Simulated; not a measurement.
# In2S: from a guess to a relaxed structure, part 2 of 3

Where does this trial cell of In2S go when cell and atoms are let free?

DFT PBE, scalar-relativistic, plane waves, PAW. Earlier steps stand in the parts before.

## (3) A loose first relaxation

File input.yaml:

```yaml
crystal:
  lattice:
    - [3.53432133, 0.0, 0.0]
    - [0.0, 3.53432133, 0.0]
    - [0.0, 0.0, 4.99828516]
  atoms:
    - { symbol: In, position: [0.5, 0.0, 0.75] }
    - { symbol: In, position: [0.0, 0.5, 0.25] }
    - { symbol: S, position: [0.0, 0.0, 0.0] }
basis:
  ecutwfc: 420
kpoints:
  mp_grid: { grid: [6, 6, 4] }
hamiltonian:
  xc: pbe
scf:
  occupations: { method: gaussian, width: 0.1 }
  lower_state_search: "off"
output:
  forces: true
  stress: true
  eigenvalues: true
relax:
  adjacent_minimum: "off"
  f_tol: 0.04
  max_steps: 70
  cell: { stress_tol: 0.4 }
```

Launch:

```
$ dft run input.yaml --threads 1 --pin off --max-ram 2048MiB --backend cpu --events-out ev --progress --plain --runs-dir out
```

What it wrote:

```text
Warning: RAYON_NUM_THREADS=1 ignored (pool sized by the plan → 1); use --threads N
Engine: dft, aarch64-unknown-linux-gnu
Pseudopotentials: kind: paw
Pseudopotential: In, paw, valence charge 13, recommended cutoff 420 eV (normal), In.paw
Pseudopotential: S, paw, valence charge 6, recommended cutoff 420 eV (normal), S.paw
Functional definition: PBE
  parameter kappa = 0.804
  parameter beta = 0.06672455060314922
  exchange = pbe_x(kappa = kappa, mu = beta*pi^2/3)
  correlation = pbe_c(beta = beta)
Crystal: 3 atoms, lattice volume = 62.436 Å³
Basis set: ecut = 420 eV, 1229 PW (Γ), exchange–correlation on 48×48×72 points (8 copies of the dense FFT grid, shifted against one another)
Bands: 20, of which v1, the nominal top of the filled ones, is band 16 counted from 1 (15 counted from 0)
Symmetry: 8 space group operations
Space group: P-4m2 (ITA 115), of the structure as read, at distance tolerance 4.0e-5 Å
k-points: 30 of 144 (time reversal used)
Non-local potential: In, projectors of the file, l = 0: 2, l = 1: 2, l = 2: 2, l = 3: 2
Non-local potential: S, projectors of the file, l = 0: 2, l = 1: 2, l = 2: 2
PAW form: soft (Blöchl's): semilocal exchange-correlation on the pseudo side does not see the compensation charge
PAW one-centre angular grid: In, 590 points (default); XC on 64 Gauss nodes
PAW one-centre angular grid: S, 110 points (default); XC on 64 Gauss nodes
Initial density: superposition of atomic densities (neutral atoms: chi_scale 0, normalization atom), corrected by the library's trained network
Initial wavefunctions: pseudopotential atomic-orbital guess
Functional: x = pbe(κ = 0.804, μ = 0.2195149727645171), c = pbe(β = 0.06672455060314922)
SCF iter   1: F=—  HF=-12093.372382 eV  |F-HF|=—  |Δ(HF+E_count)|=         —  Δρ=6.22e-3  dr2=9.04e-2  ethr=1.77e-3  ⟨swp⟩=6.7  Hψ=3333  notcnv=0
preconditioner: auto → Kerker (q_TF=auto, 2.441 Å⁻¹)  [metal: Δε(μ)=0.026 eV  Ē_g=15.279 eV  σ=0.100 eV  W_gap=0.14  n_scr=14 (ndim 8)  ℏωp=26.6 eV  f_vac=0.000  D(μ)=1.87/eV (n_scr^D=14)]
SCF iter   2: F=—  HF=-12093.355927 eV  |F-HF|=—  |Δ(HF+E_count)|=   1.65e-2  Δρ=3.84e-3  dr2=3.60e-2  ethr=2.82e-4  ⟨swp⟩=1.0  Hψ=842  notcnv=0
SCF iter   3: F=—  HF=-12093.347787 eV  |F-HF|=—  |Δ(HF+E_count)|=   8.14e-3  Δρ=1.03e-3  dr2=2.05e-3  ethr=1.13e-4  ⟨swp⟩=2.2  Hψ=760  notcnv=0
SCF iter   4: F=—  HF=-12093.347476 eV  |F-HF|=—  |Δ(HF+E_count)|=   3.10e-4  Δρ=3.53e-4  dr2=1.08e-4  ethr=6.41e-6  ⟨swp⟩=2.8  Hψ=1008  notcnv=0
SCF iter   5: F=—  HF=-12093.347484 eV  |F-HF|=—  |Δ(HF+E_count)|=   8.28e-6  Δρ=1.08e-4  dr2=7.43e-6  ethr=3.38e-7  ⟨swp⟩=3.0  Hψ=1099  notcnv=0
SCF iter   6: F=—  HF=-12093.347566 eV  |F-HF|=—  |Δ(HF+E_count)|=   8.15e-5  Δρ=2.29e-5  dr2=3.82e-7  ethr=2.32e-8  ⟨swp⟩=3.0  Hψ=1080  notcnv=0  defer=1
SCF iter   7: F=-12093.347566 eV  HF=-12093.347566 eV  |F-HF|=3.46e-9  |Δ(HF+E_count)|=   5.98e-8  Δρ=7.64e-6  dr2=3.47e-8  ethr=3.13e-10  ⟨swp⟩=7.2  Hψ=3118  notcnv=0
SCF 1 converged in 7 iterations: F = -12093.347566 eV  dr2 = 3.47e-8
relax step   1: F+E_penalty+E_count = -12093.34756595 eV  Δ(F+E_penalty+E_count) = +0.000e0 eV  max|allowed force component| = 8.102e0 eV/Å  Δτ_max = 0.0000 Å  P = +47.042 GPa  Ω = 62.436 Å³  (7 SCF iters, dr2 threshold 1.00e-7 eV, accepted)
Crystal: 3 atoms, lattice volume = 67.668 Å³
Basis set: ecut = 420 eV, 1297 PW (Γ), exchange–correlation on 48×48×72 points (8 copies of the dense FFT grid, shifted against one another)
Initial density: handed on by an earlier stage of this run
Initial wavefunctions: those handed on with the density
iter 1 solved again at ethr=2.95e-4 eV; its pass at ethr=3.10e-3 eV (dr2=9.45e-2 eV) is discarded
SCF iter   1: F=—  HF=-12096.807508 eV  |F-HF|=—  |Δ(HF+E_count)|=         —  Δρ=1.47e-2  dr2=9.52e-2  ethr=2.95e-4  ⟨swp⟩=1.0  Hψ=4071  notcnv=0
preconditioner: auto → Kerker (q_TF=auto, 2.408 Å⁻¹)  [metal: Δε(μ)=0.078 eV  Ē_g=14.832 eV  σ=0.100 eV  W_gap=0.42  n_scr=14 (ndim 8)  ℏωp=25.5 eV  f_vac=0.000  D(μ)=0.56/eV (n_scr^D=2)]
SCF iter   2: F=—  HF=-12096.789076 eV  |F-HF|=—  |Δ(HF+E_count)|=   1.84e-2  Δρ=7.09e-3  dr2=2.36e-2  ethr=2.95e-4  ⟨swp⟩=2.8  Hψ=1091  notcnv=0
preconditioner: auto → none  [insulator: Δε(μ)=0.099 eV  Ē_g=14.763 eV  σ=0.100 eV  W_gap=0.52  n_scr=14 (ndim 8)  ℏωp=25.5 eV  f_vac=0.000  D(μ)=0.52/eV (n_scr^D=0)  ε∞_Penn≈4.0]
SCF iter   3: F=—  HF=-12096.788641 eV  |F-HF|=—  |Δ(HF+E_count)|=   4.36e-4  Δρ=1.08e-3  dr2=6.99e-4  ethr=7.38e-5  ⟨swp⟩=2.9  Hψ=1095  notcnv=0
SCF iter   4: F=—  HF=-12096.788874 eV  |F-HF|=—  |Δ(HF+E_count)|=   2.33e-4  Δρ=3.29e-4  dr2=7.10e-5  ethr=2.18e-6  ⟨swp⟩=2.0  Hψ=1058  notcnv=0
SCF iter   5: F=—  HF=-12096.788911 eV  |F-HF|=—  |Δ(HF+E_count)|=   3.76e-5  Δρ=9.92e-5  dr2=1.15e-5  ethr=2.22e-7  ⟨swp⟩=2.0  Hψ=1084  notcnv=0
SCF iter   6: F=—  HF=-12096.788909 eV  |F-HF|=—  |Δ(HF+E_count)|=   1.96e-6  Δρ=2.02e-5  dr2=5.08e-7  ethr=3.60e-8  ⟨swp⟩=2.0  Hψ=1056  notcnv=0
SCF iter   7: F=-12096.788909 eV  HF=-12096.788909 eV  |F-HF|=2.76e-8  |Δ(HF+E_count)|=   7.59e-9  Δρ=7.19e-6  dr2=4.68e-8  ethr=9.37e-10  ⟨swp⟩=6.7  Hψ=2914  notcnv=0
SCF 2 converged in 7 iterations: F = -12096.788909 eV  dr2 = 4.68e-8
relax step   2: F+E_penalty+E_count = -12096.78890934 eV  Δ(F+E_penalty+E_count) = -3.441e0 eV  max|allowed force component| = 4.050e0 eV/Å  Δτ_max = 0.1950 Å  P = +21.777 GPa  Ω = 67.668 Å³  energy of the carried Pulay correction = -2.630e-3 eV  (7 SCF iters, dr2 threshold 3.00e-7 eV, accepted)
Crystal: 3 atoms, lattice volume = 71.170 Å³
Basis set: ecut = 420 eV, 1385 PW (Γ), exchange–correlation on 48×48×72 points (8 copies of the dense FFT grid, shifted against one another)
iter 1 solved again at ethr=1.67e-4 eV; its pass at ethr=3.10e-3 eV (dr2=5.35e-2 eV) is discarded
SCF iter   1: F=—  HF=-12098.170503 eV  |F-HF|=—  |Δ(HF+E_count)|=         —  Δρ=1.09e-2  dr2=5.36e-2  ethr=1.67e-4  ⟨swp⟩=1.0  Hψ=4072  notcnv=0
preconditioner: auto → none  [insulator: Δε(μ)=0.168 eV  Ē_g=14.457 eV  σ=0.100 eV  W_gap=0.76  n_scr=16 (ndim 8)  ℏωp=24.9 eV  f_vac=0.000  D(μ)=0.70/eV (n_scr^D=2)  ε∞_Penn≈4.0]
SCF iter   2: F=—  HF=-12098.158251 eV  |F-HF|=—  |Δ(HF+E_count)|=   1.23e-2  Δρ=5.02e-3  dr2=9.83e-3  ethr=1.67e-4  ⟨swp⟩=2.1  Hψ=756  notcnv=0
SCF iter   3: F=—  HF=-12098.159234 eV  |F-HF|=—  |Δ(HF+E_count)|=   9.83e-4  Δρ=1.74e-3  dr2=5.91e-3  ethr=3.07e-5  ⟨swp⟩=2.0  Hψ=1082  notcnv=0
SCF iter   4: F=—  HF=-12098.157822 eV  |F-HF|=—  |Δ(HF+E_count)|=   1.41e-3  Δρ=5.31e-4  dr2=1.34e-4  ethr=1.85e-5  ⟨swp⟩=2.5  Hψ=945  notcnv=0
SCF iter   5: F=—  HF=-12098.157903 eV  |F-HF|=—  |Δ(HF+E_count)|=   8.08e-5  Δρ=1.03e-4  dr2=5.81e-6  ethr=4.17e-7  ⟨swp⟩=2.4  Hψ=951  notcnv=0
SCF iter   6: F=-12098.157904 eV  HF=-12098.157904 eV  |F-HF|=9.68e-8  |Δ(HF+E_count)|=   1.46e-6  Δρ=2.15e-5  dr2=1.92e-7  ethr=9.37e-10  ⟨swp⟩=4.9  Hψ=3167  notcnv=0
SCF 3 converged in 6 iterations: F = -12098.157904 eV  dr2 = 1.92e-7
relax step   3: F+E_penalty+E_count = -12098.15790448 eV  Δ(F+E_penalty+E_count) = -1.369e0 eV  max|allowed force component| = 1.174e0 eV/Å  Δτ_max = 0.1737 Å  P = +9.582 GPa  Ω = 71.170 Å³  energy of the carried Pulay correction = -4.276e-3 eV  (6 SCF iters, dr2 threshold 3.00e-7 eV, accepted)
Crystal: 3 atoms, lattice volume = 79.001 Å³
Basis set: ecut = 420 eV, 1547 PW (Γ), exchange–correlation on 48×48×72 points (8 copies of the dense FFT grid, shifted against one another)
iter 1 solved again at ethr=1.61e-4 eV; its pass at ethr=3.10e-3 eV (dr2=5.16e-2 eV) is discarded
SCF iter   1: F=—  HF=-12098.477804 eV  |F-HF|=—  |Δ(HF+E_count)|=         —  Δρ=4.04e-3  dr2=5.17e-2  ethr=1.61e-4  ⟨swp⟩=1.0  Hψ=3974  notcnv=0
preconditioner: auto → LDOS  [metal: Δε(μ)=0.037 eV  Ē_g=14.096 eV  σ=0.100 eV  W_gap=0.20  n_scr=16 (ndim 8)  ℏωp=23.6 eV  f_vac=0.011  D(μ)=1.80/eV (n_scr^D=14)  β→1.0]
SCF iter   2: F=—  HF=-12098.465170 eV  |F-HF|=—  |Δ(HF+E_count)|=   1.26e-2  Δρ=2.76e-3  dr2=7.12e-3  ethr=1.61e-4  ⟨swp⟩=2.2  Hψ=1131  notcnv=0
SCF iter   3: F=—  HF=-12098.465217 eV  |F-HF|=—  |Δ(HF+E_count)|=   4.73e-5  Δρ=1.52e-3  dr2=3.83e-3  ethr=2.22e-5  ⟨swp⟩=2.0  Hψ=1101  notcnv=0
SCF iter   4: F=—  HF=-12098.464067 eV  |F-HF|=—  |Δ(HF+E_count)|=   1.15e-3  Δρ=2.24e-4  dr2=1.52e-4  ethr=1.20e-5  ⟨swp⟩=2.0  Hψ=1067  notcnv=0
SCF iter   5: F=—  HF=-12098.464024 eV  |F-HF|=—  |Δ(HF+E_count)|=   4.32e-5  Δρ=6.60e-5  dr2=4.80e-6  ethr=4.73e-7  ⟨swp⟩=2.1  Hψ=761  notcnv=0
SCF iter   6: F=-12098.464027 eV  HF=-12098.464027 eV  |F-HF|=9.24e-8  |Δ(HF+E_count)|=   3.72e-6  Δρ=1.29e-5  dr2=1.67e-7  ethr=9.37e-10  ⟨swp⟩=4.8  Hψ=3061  notcnv=0
SCF 4 converged in 6 iterations: F = -12098.464027 eV  dr2 = 1.67e-7
relax step   4: F+E_penalty+E_count = -12098.46402734 eV  Δ(F+E_penalty+E_count) = -3.061e-1 eV  max|allowed force component| = 4.080e-1 eV/Å  Δτ_max = 0.0090 Å  P = +2.903 GPa  Ω = 79.001 Å³  energy of the carried Pulay correction = -7.665e-3 eV  (6 SCF iters, dr2 threshold 3.00e-7 eV, accepted)
Crystal: 3 atoms, lattice volume = 82.903 Å³
Basis set: ecut = 420 eV, 1627 PW (Γ), exchange–correlation on 48×48×72 points (8 copies of the dense FFT grid, shifted against one another)
iter 1 solved again at ethr=2.01e-5 eV; its pass at ethr=3.10e-3 eV (dr2=6.42e-3 eV) is discarded
SCF iter   1: F=—  HF=-12098.531670 eV  |F-HF|=—  |Δ(HF+E_count)|=         —  Δρ=1.70e-3  dr2=6.21e-3  ethr=2.01e-5  ⟨swp⟩=2.1  Hψ=3934  notcnv=0
preconditioner: auto → LDOS  [metal: Δε(μ)=0.064 eV  Ē_g=13.927 eV  σ=0.100 eV  W_gap=0.35  n_scr=20 (ndim 8)  ℏωp=23.1 eV  f_vac=0.016  D(μ)=1.68/eV (n_scr^D=6)  β→1.0]
SCF iter   2: F=—  HF=-12098.530209 eV  |F-HF|=—  |Δ(HF+E_count)|=   1.46e-3  Δρ=4.73e-4  dr2=3.08e-4  ethr=1.94e-5  ⟨swp⟩=2.0  Hψ=694  notcnv=0
SCF iter   3: F=—  HF=-12098.530230 eV  |F-HF|=—  |Δ(HF+E_count)|=   2.16e-5  Δρ=1.48e-4  dr2=3.99e-5  ethr=9.62e-7  ⟨swp⟩=2.9  Hψ=1067  notcnv=0
SCF iter   4: F=—  HF=-12098.530264 eV  |F-HF|=—  |Δ(HF+E_count)|=   3.35e-5  Δρ=1.19e-4  dr2=8.45e-6  ethr=1.25e-7  ⟨swp⟩=2.0  Hψ=1080  notcnv=0
SCF iter   5: F=-12098.530261 eV  HF=-12098.530261 eV  |F-HF|=1.71e-7  |Δ(HF+E_count)|=   2.83e-6  Δρ=1.32e-5  dr2=2.05e-7  ethr=9.37e-10  ⟨swp⟩=4.3  Hψ=3269  notcnv=0
SCF 5 converged in 5 iterations: F = -12098.530261 eV  dr2 = 2.05e-7
relax step   5: F+E_penalty+E_count = -12098.53026114 eV  Δ(F+E_penalty+E_count) = -6.623e-2 eV  max|allowed force component| = 1.174e-1 eV/Å  Δτ_max = 0.0262 Å  P = +0.849 GPa  Ω = 82.903 Å³  energy of the carried Pulay correction = -9.219e-3 eV  (5 SCF iters, dr2 threshold 3.00e-7 eV, accepted)
Crystal: 3 atoms, lattice volume = 84.936 Å³
Basis set: ecut = 420 eV, 1649 PW (Γ), exchange–correlation on 48×48×72 points (8 copies of the dense FFT grid, shifted against one another)
iter 1 solved again at ethr=8.85e-6 eV; its pass at ethr=3.10e-3 eV (dr2=2.83e-3 eV) is discarded
SCF iter   1: F=—  HF=-12098.545972 eV  |F-HF|=—  |Δ(HF+E_count)|=         —  Δρ=1.89e-3  dr2=2.86e-3  ethr=8.85e-6  ⟨swp⟩=1.7  Hψ=4101  notcnv=0
preconditioner: auto → LDOS  [insulator: Δε(μ)=0.261 eV  Ē_g=13.829 eV  σ=0.100 eV  W_gap=0.51  n_scr=18 (ndim 8)  ℏωp=22.8 eV  f_vac=0.023  D(μ)=1.86/eV (n_scr^D=14)  ε∞_Penn≈3.7  β→1.0]
SCF iter   2: F=—  HF=-12098.546196 eV  |F-HF|=—  |Δ(HF+E_count)|=   2.24e-4  Δρ=6.67e-4  dr2=3.55e-4  ethr=8.85e-6  ⟨swp⟩=2.0  Hψ=1059  notcnv=0
SCF iter   3: F=—  HF=-12098.546288 eV  |F-HF|=—  |Δ(HF+E_count)|=   9.19e-5  Δρ=4.59e-4  dr2=2.06e-4  ethr=1.11e-6  ⟨swp⟩=2.0  Hψ=1083  notcnv=0
SCF iter   4: F=—  HF=-12098.546579 eV  |F-HF|=—  |Δ(HF+E_count)|=   2.91e-4  Δρ=7.46e-5  dr2=5.32e-6  ethr=6.42e-7  ⟨swp⟩=2.0  Hψ=1058  notcnv=0
SCF iter   5: F=-12098.546583 eV  HF=-12098.546583 eV  |F-HF|=1.61e-7  |Δ(HF+E_count)|=   4.07e-6  Δρ=1.90e-5  dr2=2.61e-7  ethr=9.37e-10  ⟨swp⟩=4.0  Hψ=3276  notcnv=0
SCF 6 converged in 5 iterations: F = -12098.546583 eV  dr2 = 2.61e-7
relax step   6: F+E_penalty+E_count = -12098.54658293 eV  Δ(F+E_penalty+E_count) = -1.632e-2 eV  max|allowed force component| = 4.987e-2 eV/Å  Δτ_max = 0.0385 Å  P = +0.035 GPa  Ω = 84.936 Å³  energy of the carried Pulay correction = -9.997e-3 eV  (5 SCF iters, dr2 threshold 3.00e-7 eV, accepted)
Crystal: 3 atoms, lattice volume = 84.600 Å³
Basis set: ecut = 420 eV, 1659 PW (Γ), exchange–correlation on 48×48×72 points (8 copies of the dense FFT grid, shifted against one another)
iter 1 solved again at ethr=1.30e-6 eV; its pass at ethr=3.10e-3 eV (dr2=4.17e-4 eV) is discarded
SCF iter   1: F=—  HF=-12098.551068 eV  |F-HF|=—  |Δ(HF+E_count)|=         —  Δρ=5.89e-4  dr2=4.16e-4  ethr=1.30e-6  ⟨swp⟩=2.0  Hψ=4039  notcnv=0
preconditioner: auto → LDOS  [metal: Δε(μ)=0.040 eV  Ē_g=13.858 eV  σ=0.100 eV  W_gap=0.22  n_scr=20 (ndim 8)  ℏωp=22.8 eV  f_vac=0.019  D(μ)=1.77/eV (n_scr^D=6)  β→1.0]
SCF iter   2: F=—  HF=-12098.551079 eV  |F-HF|=—  |Δ(HF+E_count)|=   1.05e-5  Δρ=1.77e-4  dr2=2.64e-5  ethr=1.30e-6  ⟨swp⟩=2.1  Hψ=800  notcnv=0
SCF iter   3: F=—  HF=-12098.551327 eV  |F-HF|=—  |Δ(HF+E_count)|=   2.48e-4  Δρ=1.13e-4  dr2=9.83e-6  ethr=8.25e-8  ⟨swp⟩=2.0  Hψ=1083  notcnv=0
SCF iter   4: F=—  HF=-12098.551324 eV  |F-HF|=—  |Δ(HF+E_count)|=   3.24e-6  Δρ=2.78e-5  dr2=6.65e-7  ethr=3.07e-8  ⟨swp⟩=2.0  Hψ=1073  notcnv=0
SCF iter   5: F=-12098.551324 eV  HF=-12098.551324 eV  |F-HF|=2.92e-8  |Δ(HF+E_count)|=   7.12e-8  Δρ=5.71e-6  dr2=3.07e-8  ethr=9.37e-10  ⟨swp⟩=5.0  Hψ=2714  notcnv=0
SCF 7 converged in 5 iterations: F = -12098.551324 eV  dr2 = 3.07e-8
relax step   7: F+E_penalty+E_count = -12098.55132393 eV  Δ(F+E_penalty+E_count) = -4.741e-3 eV  max|allowed force component| = 4.389e-3 eV/Å  Δτ_max = 0.0063 Å  P = +0.058 GPa  Ω = 84.600 Å³  energy of the carried Pulay correction = -9.870e-3 eV  (5 SCF iters, dr2 threshold 3.00e-7 eV, accepted)
Basis set: ecut = 420 eV, 1659 PW (Γ), exchange–correlation on 54×54×80 points (8 copies of the dense FFT grid, shifted against one another)
Initial wavefunctions: pseudopotential atomic-orbital guess (no wavefunctions were taken with the density)
iter 1 solved again at ethr=5.06e-7 eV; its pass at ethr=3.10e-3 eV (dr2=1.62e-4 eV) is discarded
SCF iter   1: F=—  HF=-12098.560144 eV  |F-HF|=—  |Δ(HF+E_count)|=         —  Δρ=1.97e-4  dr2=5.83e-6  ethr=5.06e-7  ⟨swp⟩=2.1  Hψ=4226  notcnv=0
preconditioner: auto → LDOS  [metal: Δε(μ)=0.038 eV  Ē_g=13.856 eV  σ=0.100 eV  W_gap=0.21  n_scr=20 (ndim 8)  ℏωp=22.8 eV  f_vac=0.018  D(μ)=1.78/eV (n_scr^D=6)  β→1.0]
SCF iter   2: F=—  HF=-12098.560307 eV  |F-HF|=—  |Δ(HF+E_count)|=   1.63e-4  Δρ=6.48e-5  dr2=2.83e-6  ethr=1.82e-8  ⟨swp⟩=2.0  Hψ=1083  notcnv=0
SCF iter   3: F=—  HF=-12098.560305 eV  |F-HF|=—  |Δ(HF+E_count)|=   1.26e-6  Δρ=1.79e-5  dr2=1.78e-7  ethr=8.83e-9  ⟨swp⟩=2.0  Hψ=1063  notcnv=0
SCF iter   4: F=—  HF=-12098.560306 eV  |F-HF|=—  |Δ(HF+E_count)|=   1.08e-7  Δρ=2.94e-6  dr2=4.50e-9  ethr=5.57e-10  ⟨swp⟩=2.0  Hψ=1081  notcnv=0
SCF iter   5: F=-12098.560306 eV  HF=-12098.560306 eV  |F-HF|=1.09e-11  |Δ(HF+E_count)|=   4.30e-9  Δρ=7.30e-7  dr2=3.84e-10  ethr=6.00e-12  ⟨swp⟩=4.9  Hψ=2345  notcnv=0
SCF 8 converged in 5 iterations: F = -12098.560306 eV  dr2 = 3.84e-10
relax step   8: F+E_penalty+E_count = -12098.56030559 eV  Δ(F+E_penalty+E_count) = -8.982e-3 eV  max|allowed force component| = 4.028e-3 eV/Å  Δτ_max = 0.0000 Å  P = +0.233 GPa  Ω = 84.600 Å³  stress off target by 2.61e-1 GPa  SCF on the basis re-selected at this cell (its energy is not comparable with the rows above)  (5 SCF iters)
basis re-selected at this cell: Δ(F+E_penalty+E_count) = -8.982e-3 eV, ΔP = +0.176 GPa vs the last step (what re-selecting the basis moved, of the pressure what is left beyond the Pulay correction that the steps carried, after the strain that the cell walked since its last selection, with what the two solves' SCF thresholds leave and, on support functions, any second-order correction that the steps lacked; it is no measure of the basis error at this ecutwfc). The dense FFT grid was sized anew with the basis: this SCF ran on 27×27×40 points, the steps before it on 24×24×36, so part of this shift can come from that change (see relax.cell in the input reference). This SCF's stress stands 2.61e-1 GPa from its target on what of the cell is left free (relax.cell.stress_tol is 4.00e-1 GPa) and its largest allowed force component is 4.03e-3 eV/Å (relax.f_tol is 4.00e-2 eV/Å): within both
SCF converged after 5 iterations
Free energy (F): -12098.560306 eV
Harris-Foulkes:  -12098.560306 eV  (|F-HF|=1.09e-11)
Internal energy: -12098.551397 eV  (E = F + TS)
E sigma→0 (E₀):  -12098.555851 eV
Entropy (-TS):   -0.008909 eV (-2.970 meV/atom)
Fermi energy:    7.209774 eV
--- Per-component energies (eV) ---
  E_band       = -118.179233
  E_kinetic    = 587.428436
  E_local      = -2685.667946  (includes V_loc(G=0)·N_el)
  E_nonlocal   = 761.614402
  E_hartree    = 1053.718659
  E_xc         = -527.896392
  E_vxc        = -285.679698  (∫ρ·V_xc dr)
  E_paw        = -8904.936047  (= ΣΔE_a)
  E_vpaw       = -603.311777  (= ΣTr[D̂ρ^β])
  E_aug_tail   = 0.000052  (compensation charges beyond the density's cutoff)
  E_ewald      = -2382.812562
  E_smearing   = -0.008909  (= −TS)
  E_closure    = -0.000000  (closes the sum)
  Σ components = -12098.560306   (vs F -12098.560306, Δ=0.00e0)
--- Forces (eV/Å), atoms counted from 1 ---
  atom   1  In    -0.00000000     0.00000000    -0.00402786
  atom   2  In     0.00000000     0.00000000     0.00402786
  atom   3  S      0.00000000     0.00000000    -0.00000000
  max |Σ_I F_I| component: 2.50e-16 eV/Å
--- Stress (GPa, compression-positive) ---
        0.261291       0.000000      -0.000000
        0.000000       0.261291       0.000000
       -0.000000       0.000000       0.176964
  P = ⅓ Tr σ = 0.2332 GPa (2.332 kbar)
--- Band table (eV; the first three rows and the last of 30) ---
  k-point 0: bands = ["-7.5270", "-7.3180", "-7.3083", "-7.3083", "-7.2906", "-7.2279", "-7.1562", "-7.1349", "-7.1349", "-7.1093", "-5.7738", "0.8607", "1.9118", "4.8343", "4.8343", "8.7179", "9.3072", "10.9105", "10.9105", "12.0765"]
  k-point 1: bands = ["-7.4874", "-7.3167", "-7.3104", "-7.3002", "-7.3002", "-7.2480", "-7.1477", "-7.1450", "-7.1450", "-7.1106", "-5.7298", "-0.1329", "3.4676", "4.9454", "4.9454", "7.6418", "9.8206", "10.0889", "10.0889", "12.0293"]
  k-point 2: bands = ["-7.4091", "-7.3793", "-7.3154", "-7.2909", "-7.2909", "-7.2541", "-7.1562", "-7.1562", "-7.1429", "-7.1119", "-5.6830", "-0.6463", "5.0685", "5.0685", "5.4857", "5.8220", "9.5243", "9.5243", "10.5591", "10.9384"]
  k-point 29: bands = ["-7.4878", "-7.3568", "-7.3365", "-7.2878", "-7.2878", "-7.2071", "-7.2071", "-7.1424", "-7.1424", "-7.1418", "-4.6841", "2.3047", "2.3047", "2.8729", "5.3209", "5.3209", "6.0759", "8.6152", "9.8847", "12.4727"]
--- Relaxed structure (7 steps of the walk, 7 accepted, 1 SCFs on fresh bases) ---
  F+E_penalty+E_count = -12098.56030559 eV   max|allowed force component| = 4.028e-3 eV/Å   (the final SCF, on the basis selected at the relaxed cell)
  cell:  # Å, volume = 84.5998 Å³
    - [3.9366865002318057, 0.0, -4.2895212963263883e-35]
    - [0.0, 3.9366865002318057, 0.0]
    - [-6.066299194966562e-35, 0.0, 5.458929040741089]
  atoms:
    - { symbol: In, position: [0.5000000000000001, 0.0, 0.6627490137386788] }
    - { symbol: In, position: [1.416797565321208e-33, 0.5000000000000001, 0.3372509862613211] }
    - { symbol: S, position: [7.410941110910935e-33, 0.0, -3.702013087441762e-18] }
```

It took 35 s on 1 thread of Arm Neoverse V1, shared host; peak memory 0.35 GiB.

Step by step:

| step | E - E(step 1) (eV/cell) | largest force component (eV/Å) | pressure (GPa) | volume (Å³) |
| --- | --- | --- | --- | --- |
| 1 | 0.0000 | 8.1022 | 47.04 | 62.44 |
| 2 | -3.4413 | 4.0497 | 21.78 | 67.67 |
| 3 | -4.8103 | 1.1742 | 9.58 | 71.17 |
| 4 | -5.1165 | 0.4080 | 2.90 | 79.00 |
| 5 | -5.1827 | 0.1174 | 0.85 | 82.90 |
| 6 | -5.1990 | 0.0499 | 0.04 | 84.94 |
| 7 | -5.2038 | 0.0044 | 0.06 | 84.60 |
| 8 | -5.2127 | 0.0040 | 0.23 | 84.60 |

Step 1 is the start. Step 8 repeats the geometry before it on a plane-wave basis chosen anew for that cell, so its energy need not be comparable with the rows above.

|  | before | after | change |
| --- | --- | --- | --- |
| a (Å) | 3.534 | 3.937 | +11.4 % |
| b (Å) | 3.534 | 3.937 | +11.4 % |
| c (Å) | 4.998 | 5.459 | +9.2 % |
| volume (Å³/atom) | 20.81 | 28.20 | +35.5 % |
| shortest distance (Å) | 2.164 | 2.695 | +24.5 % |
| space group (0.01 Å) | P-4m2 | P-4m2 | same |

Forces and stress were held to the start's 8 operations: a distortion of lower symmetry was not tested.

(Continued in part 3 of 3.)
